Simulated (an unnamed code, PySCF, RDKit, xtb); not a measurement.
# BSi3NH9Cl: ranking a sample of isomers

Which of a sample of isomers of BSi3NH9Cl is the most stable in the gas at 298.15 K, and what are its properties? The sample is small against all isomers, and the most stable one of this formula need not be in it. One structure proposed beforehand is put among the starts (marked given), to see whether the search confirms or beats it.

Plan: many cheap relaxations first (GFN2-xTB), then density-functional screening, relaxation at PBE0-D4/def2-SVP, vibrations (at GFN2-xTB) and a final energy. The numbers are computed, not measured.

1 further run of the same task is left out (set aside as unsound or not needed).

## (1) Possible bonding patterns

Isomers were drawn by moving bonds and hydrogen atoms under normal valences; this is a sample, not all of them. O–O, O–halogen and N–halogen bonds and N–N–N chains are not drawn. That gives 12 candidates. 16 further drawn patterns joined in a later round (c189, c514, c812, c051, c887, c727, c601, c661 and others).

| label | SMILES | spin |
| --- | --- | --- |
| c048 | [SiH3]NB[SiH2][SiH2]Cl | singlet |
| c153 | NB[SiH2][Si@H]([SiH3])Cl | singlet |
| c155 | N[Si@@H]([SiH3])[SiH2]BCl | singlet |
| c191 | BN[Si@@H]([SiH3])[SiH2]Cl | singlet |
| c367 | B[SiH2][Si@H](Cl)[SiH2]N | singlet |
| c603 | BN[Si@@H](Cl)[SiH2][SiH3] | singlet |
| c700 | [SiH3]N[SiH2][SiH2]BCl | singlet |
| c733 | B[SiH2][Si@H](Cl)N[SiH3] | singlet |
| c766 | BN([SiH2][SiH3])[SiH2]Cl | singlet |
| c768 | BN([SiH3])[Si@H]([SiH3])Cl | singlet |
| c895 | [SiH3]BN[Si@H]([SiH3])Cl | singlet |
| c980 | [SiH3][SiH2]N([SiH3])BCl | singlet |

Candidates are built by distance geometry, with a force field where one applies, in up to four conformers (letters a to d).

## (2) Search with GFN2-xTB

All 80 starts are relaxed the same way. One of them, c733d (drawn by moving bonds, embedded by distance geometry and UFF), in full:

Contents of start.xyz:

```xyz
15
c733d
B     -1.619689    -0.339715     1.014179
Cl     2.351791     1.471933    -1.837708
N      1.729798    -1.543816    -1.159447
Si    -0.820217     0.551559    -0.557790
Si     1.417662     0.061665    -0.562918
Si     1.372075    -2.750431     0.090384
H     -1.237276    -0.078812     2.067103
H     -2.493034    -1.123952     0.839806
H     -1.402582     0.069737    -1.799006
H     -0.991369     2.000760    -0.443111
H      1.956285     0.221698     0.804429
H      1.007912    -1.706257    -1.950772
H      2.124377    -2.378731     1.300579
H      1.782721    -4.047846    -0.345101
H     -0.069736    -2.801427     0.344406
```

Run with:

```
xtb start.xyz --gfn 2 --opt
```

Standard output, cut to the lines that bear on the results:

```text
* xtb version 6.7.1
[...]
          :  # basis functions                  57          :
[...]
          :  # electrons                        36          :
[...]
          :  Hamiltonian                  GFN2-xTB          :
[...]
          :  net charge                          0          :
          :  unpaired electrons                  0          :
[...]
   *** convergence criteria satisfied after 17 iterations ***
[...]
   *** GEOMETRY OPTIMIZATION CONVERGED AFTER 42 ITERATIONS ***
[...]
   *** convergence criteria satisfied after 3 iterations ***
[...]
         ::                     SUMMARY                     ::
         :::::::::::::::::::::::::::::::::::::::::::::::::::::
         :: total energy             -18.546260343827 Eh    ::
         :: gradient norm              0.000793879200 Eh/a0 ::
         :: HOMO-LUMO gap              2.883066471468 eV    ::
         ::.................................................::
         :: SCC energy               -18.685752810558 Eh    ::
         :: -> isotropic ES            0.069793873954 Eh    ::
         :: -> anisotropic ES          0.001632080708 Eh    ::
         :: -> anisotropic XC          0.001067766108 Eh    ::
         :: -> dispersion             -0.013937389688 Eh    ::
         :: repulsion energy           0.139492466731 Eh    ::
         :: add. restraining           0.000000000000 Eh    ::
         :: total charge              -0.000000000000 e     ::
         :::::::::::::::::::::::::::::::::::::::::::::::::::::
[...]
        18        2.0000           -0.3546684              -9.6510 (HOMO)
        19                         -0.2487177              -6.7680 (LUMO)
[...]
          | TOTAL ENERGY              -18.546260343827 Eh   |
          | GRADIENT NORM               0.000793879200 Eh/α |
          | HOMO-LUMO GAP               2.883066471468 eV   |
           -------------------------------------------------
[...]
```

## (3) The minima found

80 of the 80 relaxations converged; the search merged 6 into others by its test of bonds and energy. 74 distinct structures remain, the lowest 22 here:

| label | start | SMILES after | spin | energy (kcal/mol) |
| --- | --- | --- | --- | --- |
| c766c | drawn | BN([SiH2][SiH3])[SiH2]Cl | singlet | 0.0 |
| c766a | given | BN([SiH2][SiH3])[SiH2]Cl | singlet | 0.0 |
| c766b | drawn | BN([SiH2][SiH3])[SiH2]Cl | singlet | 0.2 |
| c183b | drawn | BN([SiH3])[SiH2][SiH2]Cl | singlet | 0.3 |
| c768c | drawn | BN([SiH3])[Si@H]([SiH3])Cl | singlet | 0.3 |
| c768a | drawn | BN([SiH3])[Si@H]([SiH3])Cl | singlet | 0.3 |
| c768d | drawn | BN([SiH3])[Si@H]([SiH3])Cl | singlet | 0.4 |
| c183a | drawn | BN([SiH3])[SiH2][SiH2]Cl | singlet | 0.4 |
| c980a | drawn | [SiH3][SiH2]N([SiH3])BCl | singlet | 0.6 |
| c768b | drawn | BN([SiH3])[Si@H]([SiH3])Cl | singlet | 0.6 |
| c766d | drawn | BN([SiH2][SiH3])[SiH2]Cl | singlet | 0.7 |
| c980c | drawn | [SiH3][SiH2]N([SiH3])BCl | singlet | 1.1 |
| c980b | drawn | [SiH3][SiH2]N([SiH3])BCl | singlet | 1.2 |
| c661b | drawn | [SiH3]BN([SiH3])[SiH2]Cl | singlet | 2.6 |
| c661a | drawn | [SiH3]BN([SiH3])[SiH2]Cl | singlet | 3.0 |
| c964a | drawn | [SiH3]B(Cl)N([SiH3])[SiH3] | singlet | 5.2 |
| c964b | drawn | [SiH3]B(Cl)N([SiH3])[SiH3] | singlet | 15.4 |
| c052a | drawn | [SiH3][SiH2]NB[SiH2]Cl | singlet | 21.9 |
| c887a | drawn | BN[SiH2][SiH2][SiH2]Cl | singlet | 22.1 |
| c514a | drawn | [SiH3]NB[SiH]([SiH3])Cl | singlet | 22.5 |
| c048b | drawn | [SiH3]NB[SiH2][SiH2]Cl | singlet | 22.7 |
| c048c | drawn | [SiH3]NB[SiH2][SiH2]Cl | singlet | 22.7 |

## (4) Screening with a density functional

A choice of the minima (the low ones first, few conformers of a pattern, up to a cap) and the lowest that fell apart get a single point at r2SCAN-D4/def2-SVP on the tight-binding geometry, and one at HF/STO-3G for comparison. Some singlets are also tried as triplets at the same geometry (label ending in t). Within 30 kcal/mol but not screened, among others: c766b, c768d, c768b, c766d, c980b, c964a, c964b, c052a, c887a, c514a and 23 more. The first, c766a:

Contents of input.yaml:

```yaml
crystal:
  periodic: [false, false, false]
  atoms:
    - {symbol: B, position_ang: [-0.428918, 0.748998, -1.772413]}
    - {symbol: Cl, position_ang: [0.163924, 1.760976, 2.200970]}
    - {symbol: "N", position_ang: [0.333285, 0.615107, -0.600618]}
    - {symbol: Si, position_ang: [0.724019, -1.022262, -0.018933]}
    - {symbol: Si, position_ang: [-1.159968, -1.922062, 0.964943]}
    - {symbol: Si, position_ang: [0.866143, 1.988314, 0.331277]}
    - {symbol: H, position_ang: [-0.689729, 1.814331, -2.183568]}
    - {symbol: H, position_ang: [-0.794142, -0.215590, -2.330607]}
    - {symbol: H, position_ang: [1.266876, -1.712489, -1.197725]}
    - {symbol: H, position_ang: [1.878494, -0.824465, 0.873930]}
    - {symbol: H, position_ang: [-1.312077, -1.546770, 2.375196]}
    - {symbol: H, position_ang: [-1.100837, -3.389453, 0.932275]}
    - {symbol: H, position_ang: [-2.410245, -1.539452, 0.297095]}
    - {symbol: H, position_ang: [0.315623, 3.213075, -0.225536]}
    - {symbol: H, position_ang: [2.325752, 1.981143, 0.382915]}
basis:
  gaussian:
    orbitals: def2-SVP
magnetization:
  spin_polarized: false
  initial_magnetization: 0
hamiltonian:
  xc: r2scan
  dispersion: d4
scf:
  lower_state_search: off
output:
  orbitals: {seedname: orbitals}
```

Run with:

```
dft run input.yaml --threads 2 --pin off --max-ram 6090MiB --events-out events.jsonl --progress --plain --runs-dir runs
```

Standard output, cut to the lines that bear on the results:

```text
Warning: RAYON_NUM_THREADS=2 ignored (pool sized by the plan → 2); use --threads N
Functional definition: r2SCAN
  name "r2SCAN"
[...]
1631 factors; their error is unknown
[...]
mean field -38453.78575720 eV, -1413.1505616649 hartree, gradient 8.6e-6 eV, S^2 0.000000; 0 other end points of the search recorded, 0 dependent functions left out
reference -38453.78577004 eV, -1413.1505621368 hartree; 40, 40 occupied and 105, 105 virtual orbitals, 1631 factors
Total energy: -38453.91022924 eV, -1413.1551359282 hartree
Checks for a lower state left out: stability, starts, cluster_reference, orbital_swaps, neighbouring_geometries, increment
```

Run time: 4.8 s. Hardware: 2 threads of Arm Neoverse V2, shared host; peak memory 0.2 GiB.

Relative energies in kcal/mol, each column from its lowest structure that stays in one piece:

| label | SMILES | spin | GFN2-xTB | HF/STO-3G | r2SCAN-D4/def2-SVP |
| --- | --- | --- | --- | --- | --- |
| c980a | [SiH3][SiH2]N([SiH3])BCl | singlet | 0.6 | 2.6 | 0.0 |
| c980c | [SiH3][SiH2]N([SiH3])BCl | singlet | 1.1 | 3.6 | 1.1 |
| c766c | BN([SiH2][SiH3])[SiH2]Cl | singlet | 0.0 | 0.5 | 1.3 |
| c766a | BN([SiH2][SiH3])[SiH2]Cl | singlet | 0.0 | 0.4 | 1.3 |
| c768a | BN([SiH3])[Si@H]([SiH3])Cl | singlet | 0.3 | 0.0 | 2.4 |
| c768c | BN([SiH3])[Si@H]([SiH3])Cl | singlet | 0.3 | 0.2 | 2.7 |
| c661b | [SiH3]BN([SiH3])[SiH2]Cl | singlet | 2.6 | 10.6 | 5.9 |
| c183a | BN([SiH3])[SiH2][SiH2]Cl | singlet | 0.4 | 2.1 | 6.0 |
| c661a | [SiH3]BN([SiH3])[SiH2]Cl | singlet | 3.0 | 10.8 | 6.8 |
| c183b | BN([SiH3])[SiH2][SiH2]Cl | singlet | 0.3 | 2.3 | 7.2 |
| c766ct | BN([SiH2][SiH3])[SiH2]Cl | triplet | – | – | 124.7 |
| c980at | [SiH3][SiH2]N([SiH3])BCl | triplet | – | – | 125.7 |

## (5) Third filter: density-functional geometries

4 candidates are relaxed at PBE0-D4/def2-SVP (chosen among the lowest in one piece). The first, c766a:

Changes to input.yaml since step 4:

```diff
@@ -25,7 +25,7 @@
 hamiltonian:
-  xc: r2scan
+  xc: pbe0
   dispersion: d4
 scf:
-  lower_state_search: off
-output:
-  orbitals: {seedname: orbitals}
+  lower_state_search: "off"
+relax:
+  f_tol: 0.006
```

Run with:

```
dft run input.yaml --threads 2 --pin off --max-ram 6090MiB --events-out events.jsonl --progress --plain --runs-dir runs
```

Standard output, cut to the lines that bear on the results:

```text
Warning: RAYON_NUM_THREADS=2 ignored (pool sized by the plan → 2); use --threads N
[...]
Functional definition: PBE0
  name "PBE0"
[...]
1509 factors; integrals over basis functions are off by at most 6.8e-4 eV
[...]
mean field -38441.09927351 eV, -1412.6843419884 hartree, gradient 2.4e-6 eV, S^2 0.000000; 0 other end points of the search recorded, 0 dependent functions left out
[...]
Atom 11 at    -0.906444    -3.404319     1.308195 Å, force     0.000728    -0.000239    -0.000047 eV/Å
Atom 12 at    -2.326324    -1.896027     0.027558 Å, force    -0.000425     0.000036    -0.000329 eV/Å
Atom 13 at     0.383524     3.254088    -0.230222 Å, force     0.000539    -0.000797     0.000296 eV/Å
Atom 14 at     2.389609     1.987492     0.450853 Å, force    -0.001207    -0.000042    -0.000112 eV/Å
Dipole moment:     0.183705    -0.042419    -0.093149 e Å
Checks for a lower state left out: stability, starts, cluster_reference, orbital_swaps, neighbouring_geometries, increment
```

It took 1.9 min on 2 threads of Arm Neoverse V2, shared host; peak memory 0.35 GiB.

Energy change by step (eV): 0.0000, -0.1933, -0.2166, -0.2204, -0.2218, -0.2240, -0.2258, -0.2264, -0.2268, -0.2271, -0.2271, -0.2277, -0.2279, -0.2280, -0.2281, -0.2283, -0.2284, -0.2285, -0.2286, -0.2287, -0.2288, -0.2288, -0.2288.

After the run. Bond lengths: B1–N3 1.415 Å, N3–Si4 1.790 Å, Si4–Si5 2.344 Å, Cl2–Si6 2.073 Å, N3–Si6 1.751 Å, B1–H7 1.211 Å, B1–H8 1.213 Å, Si4–H9 1.492 Å, Si4–H10 1.496 Å, Si5–H11 1.493 Å, Si5–H12 1.496 Å, Si5–H13 1.495 Å, Si6–H14 1.483 Å, Si6–H15 1.487 Å. Some angles: B1–N3–Si4 118.6°, B1–N3–Si6 121.1°, Si4–N3–Si6 120.2°, N3–Si4–Si5 109.5°, Cl2–Si6–N3 108.2°, N3–B1–H7 120.4°, N3–B1–H8 119.3°, N3–Si4–H9 108.7°, N3–Si4–H10 107.1°, Si5–Si4–H9 111.8°.

## (6) After refinement

| label | spin | r2SCAN-D4/def2-SVP (kcal/mol) | PBE0-D4/def2-SVP, relaxed (kcal/mol) | time | note |
| --- | --- | --- | --- | --- | --- |
| c980a | singlet | 0.0 | 0.0 | 83 s |  |
| c980c | singlet | 1.1 | 0.9 | 66 s |  |
| c766a | singlet | 1.3 | 2.1 | 1.9 min |  |
| c766c | singlet | 1.3 | 2.1 | 1.9 min | same minimum as c766a |

c980a: Bond lengths: B1–Cl2 1.782 Å, B1–N3 1.402 Å, N3–Si5 1.791 Å, Si4–Si5 2.351 Å, N3–Si6 1.773 Å, Si4–H7 1.492 Å, Si4–H8 1.497 Å, Si4–H9 1.495 Å, Si5–H10 1.493 Å, Si5–H11 1.498 Å, Si6–H12 1.493 Å, Si6–H13 1.493 Å, Si6–H14 1.489 Å, B1–H15 1.204 Å. Some angles: Cl2–B1–N3 119.2°, B1–N3–Si5 120.6°, B1–N3–Si6 120.7°, Si5–N3–Si6 118.7°, N3–Si5–Si4 112.0°, Cl2–B1–H15 117.0°, N3–B1–H15 123.8°, N3–Si5–H10 110.1°, N3–Si5–H11 104.1°, Si4–Si5–H10 112.1°.

c980c: Bond lengths: B1–Cl2 1.776 Å, B1–N3 1.406 Å, N3–Si5 1.781 Å, Si4–Si5 2.348 Å, N3–Si6 1.782 Å, Si4–H7 1.496 Å, Si4–H8 1.496 Å, Si4–H9 1.496 Å, Si5–H10 1.495 Å, Si5–H11 1.492 Å, Si6–H12 1.489 Å, Si6–H13 1.488 Å, Si6–H14 1.494 Å, B1–H15 1.205 Å. Some angles: Cl2–B1–N3 119.6°, B1–N3–Si5 120.0°, B1–N3–Si6 120.4°, Si5–N3–Si6 119.5°, N3–Si5–Si4 109.1°, Cl2–B1–H15 117.3°, N3–B1–H15 123.1°, N3–Si5–H10 108.9°, N3–Si5–H11 108.4°, Si4–Si5–H10 110.6°.

c766a: Bond lengths: B1–N3 1.415 Å, N3–Si4 1.790 Å, Si4–Si5 2.344 Å, Cl2–Si6 2.073 Å, N3–Si6 1.751 Å, B1–H7 1.211 Å, B1–H8 1.213 Å, Si4–H9 1.492 Å, Si4–H10 1.496 Å, Si5–H11 1.493 Å, Si5–H12 1.496 Å, Si5–H13 1.495 Å, Si6–H14 1.483 Å, Si6–H15 1.487 Å. Some angles: B1–N3–Si4 118.6°, B1–N3–Si6 121.1°, Si4–N3–Si6 120.2°, N3–Si4–Si5 109.5°, Cl2–Si6–N3 108.2°, N3–B1–H7 120.4°, N3–B1–H8 119.3°, N3–Si4–H9 108.7°, N3–Si4–H10 107.1°, Si5–Si4–H9 111.8°.

c766c: Bond lengths: B1–N3 1.415 Å, N3–Si4 1.789 Å, Si4–Si5 2.344 Å, Cl2–Si6 2.073 Å, N3–Si6 1.751 Å, B1–H7 1.211 Å, B1–H8 1.213 Å, Si4–H9 1.492 Å, Si4–H10 1.496 Å, Si5–H11 1.493 Å, Si5–H12 1.495 Å, Si5–H13 1.496 Å, Si6–H14 1.483 Å, Si6–H15 1.487 Å. Some angles: B1–N3–Si4 118.7°, B1–N3–Si6 121.0°, Si4–N3–Si6 120.2°, N3–Si4–Si5 109.5°, Cl2–Si6–N3 108.2°, N3–B1–H7 120.3°, N3–B1–H8 119.3°, N3–Si4–H9 108.7°, N3–Si4–H10 107.1°, Si5–Si4–H9 111.8°.

## (7) Are they minima? Harmonic frequencies

The lowest few go on as finalists. In this search the thermal terms come from GFN2-xTB at its own nearest minimum. The first, c766a:

Contents of start.xyz:

```xyz
15
c766a
B     -0.465873     0.823336    -1.744667
Cl     0.181451     1.774171     2.277888
N      0.347576     0.632072    -0.602704
Si     0.719604    -1.040507    -0.086457
Si    -1.159827    -1.971743     0.960120
Si     0.906043     1.992870     0.347952
H     -0.772151     1.940212    -2.097510
H     -0.850924    -0.143376    -2.367344
H      1.134576    -1.830237    -1.282414
H      1.871539    -0.961500     0.864431
H     -1.474181    -1.207131     2.203523
H     -0.906444    -3.404319     1.308195
H     -2.326324    -1.896027     0.027558
H      0.383524     3.254088    -0.230222
H      2.389609     1.987492     0.450853
```

Run with:

```
xtb start.xyz --gfn 2 --ohess tight
```

Standard output, cut to the lines that bear on the results:

```text
[...]
         ::                     SUMMARY                     ::
         :::::::::::::::::::::::::::::::::::::::::::::::::::::
         :: total energy             -18.601061707682 Eh    ::
         :: gradient norm              0.000098632956 Eh/a0 ::
         :: HOMO-LUMO gap              4.219812148564 eV    ::
         ::.................................................::
         :: SCC energy               -18.745807310428 Eh    ::
         :: -> isotropic ES            0.074609253472 Eh    ::
         :: -> anisotropic ES          0.000057423677 Eh    ::
         :: -> anisotropic XC         -0.000242872966 Eh    ::
         :: -> dispersion             -0.014658434716 Eh    ::
         :: repulsion energy           0.144745602746 Eh    ::
         :: add. restraining           0.000000000000 Eh    ::
         :: total charge              -0.000000000000 e     ::
         :::::::::::::::::::::::::::::::::::::::::::::::::::::
[...]
          | TOTAL ENERGY              -18.601061707809 Eh   |
          | TOTAL ENTHALPY            -18.503264057375 Eh   |
          | TOTAL FREE ENERGY         -18.552716614441 Eh   |
          | GRADIENT NORM               0.000097653096 Eh/α |
[...]
```

## (8) Thermal terms of the finalists

As xtb prints them, at 298.15 K, with its own treatment of low modes:

| label | SMILES | spin | lowest mode (cm⁻¹) | zero-point (kcal/mol) | G − E (kcal/mol) |
| --- | --- | --- | --- | --- | --- |
| c980a | [SiH3][SiH2]N([SiH3])BCl | singlet | 46 | 53.0 | 29.7 |
| c980c | [SiH3][SiH2]N([SiH3])BCl | singlet | 32 | 53.1 | 29.9 |
| c766a | BN([SiH2][SiH3])[SiH2]Cl | singlet | 27 | 53.6 | 30.3 |

## (9) Last filter: a higher level

Each finalist gets a single point at CCSD(T)/def2-SVP + MP2/def2-TZVPP - MP2/def2-SVP.

c980a, CCSD(T)/def2-SVP:

Contents of input.yaml:

```yaml
crystal:
  periodic: [false, false, false]
  atoms:
    - {symbol: B, position_ang: [0.990444, 0.172690, 1.598548]}
    - {symbol: Cl, position_ang: [-0.527895, -0.690403, 1.951839]}
    - {symbol: "N", position_ang: [1.142884, 0.809263, 0.358515]}
    - {symbol: Si, position_ang: [-2.179618, 1.624755, -0.070138]}
    - {symbol: Si, position_ang: [-0.156831, 0.733484, -0.871083]}
    - {symbol: Si, position_ang: [2.628460, 1.697536, -0.026080]}
    - {symbol: H, position_ang: [-3.151509, 0.545819, 0.273784]}
    - {symbol: H, position_ang: [-2.786972, 2.496157, -1.125406]}
    - {symbol: H, position_ang: [-1.901849, 2.463181, 1.135726]}
    - {symbol: H, position_ang: [-0.316456, -0.667258, -1.362658]}
    - {symbol: H, position_ang: [0.364090, 1.564592, -2.002979]}
    - {symbol: H, position_ang: [3.278795, 1.097074, -1.227917]}
    - {symbol: H, position_ang: [2.296675, 3.121430, -0.327151]}
    - {symbol: H, position_ang: [3.542706, 1.621238, 1.146283]}
    - {symbol: H, position_ang: [1.833526, 0.171583, 2.458569]}
basis:
  gaussian: {orbitals: def2-SVP}
correlation: {method: ccsd_t, frozen_orbitals: {Cl: 5, B: 1, H: 0, Si: 5, "N": 1}}
```

Run with:

```
dft run input.yaml --threads 2 --pin off --max-ram 6090MiB --events-out events.jsonl --progress --plain --runs-dir runs
```

Standard output, cut to the lines that bear on the results:

```text
Warning: RAYON_NUM_THREADS=2 ignored (pool sized by the plan → 2); use --threads N
Functional definition: HF
  name "HF"
[...]
1405 factors; integrals over basis functions are off by at most 1.2e-3 eV
[...]
mean field -38376.55504729 eV, -1410.3123854247 hartree, gradient 1.3e-6 eV, S^2 0.000000; 0 other end points of the search recorded, 0 dependent functions left out
22 core orbitals not correlated: weight in the atoms' cores, before any rotation towards them, 1.000 or more for the frozen orbitals, at most 0.000 for the correlated occupied ones
reference -38376.55504729 eV, -1410.3123854247 hartree; 18, 18 occupied and 105, 105 virtual orbitals, 1405 factors
second order -18.69734578 eV of doubles, -0.00000000 eV of singles
cycle   1  -20.26945484 eV  change    -1.6e0 eV  update   1.2e-1
[...]
cycle   9  -21.06553150 eV  change   -1.5e-5 eV  update   2.3e-5
perturbative correction -0.60288144 eV, -0.0221554841 hartree
Total energy: -38398.22346023 eV, -1411.1086849129 hartree
```

It took 39 s on 2 threads of Arm Neoverse V2, shared host; peak memory 0.97 GiB.

## (10) c980a at MP2/def2-TZVPP

Contents of input.yaml:

```yaml
crystal:
  periodic: [false, false, false]
  atoms:
    - symbol: B
      position_ang: [0.990444, 0.172690, 1.598548]
    - symbol: Cl
      position_ang: [-0.527895, -0.690403, 1.951839]
    - symbol: "N"
      position_ang: [1.142884, 0.809263, 0.358515]
    - symbol: Si
      position_ang: [-2.179618, 1.624755, -0.070138]
    - symbol: Si
      position_ang: [-0.156831, 0.733484, -0.871083]
    - symbol: Si
      position_ang: [2.628460, 1.697536, -0.026080]
    - symbol: H
      position_ang: [-3.151509, 0.545819, 0.273784]
    - symbol: H
      position_ang: [-2.786972, 2.496157, -1.125406]
    - symbol: H
      position_ang: [-1.901849, 2.463181, 1.135726]
    - symbol: H
      position_ang: [-0.316456, -0.667258, -1.362658]
    - symbol: H
      position_ang: [0.364090, 1.564592, -2.002979]
    - symbol: H
      position_ang: [3.278795, 1.097074, -1.227917]
    - symbol: H
      position_ang: [2.296675, 3.121430, -0.327151]
    - symbol: H
      position_ang: [3.542706, 1.621238, 1.146283]
    - symbol: H
      position_ang: [1.833526, 0.171583, 2.458569]
basis:
  gaussian:
    orbitals: def2-TZVPP
correlation:
  method: mp2
  frozen_orbitals: {Cl: 5, B: 1, H: 0, Si: 5, "N": 1}
```

Run with:

```
dft run input.yaml --threads 2 --pin off --max-ram 6090MiB --events-out events.jsonl --progress --plain --runs-dir runs
```

Standard output, cut to the lines that bear on the results:

```text
Warning: RAYON_NUM_THREADS=2 ignored (pool sized by the plan → 2); use --threads N
[... 2 set-up lines as earlier in the session ...]
[...]
2043 factors; integrals over basis functions are off by at most 9.4e-4 eV
[...]
mean field -38391.73504006 eV, -1410.8702398695 hartree, gradient 6.1e-6 eV, S^2 0.000000; 0 other end points of the search recorded, 0 dependent functions left out
22 core orbitals not correlated: weight in the atoms' cores, before any rotation towards them, 1.000 or more for the frozen orbitals, at most 0.000 for the correlated occupied ones
reference -38391.73504006 eV, -1410.8702398695 hartree; 18, 18 occupied and 316, 316 virtual orbitals, 2043 factors
second order -23.86186321 eV of doubles, -0.00000000 eV of singles
Total energy: -38415.59690327 eV, -1411.7471471683 hartree
```

Wall time 22 s (2 threads of Arm Neoverse V2, shared host); peak memory 1.3 GiB.

(Part 1 of 2 ends here.)
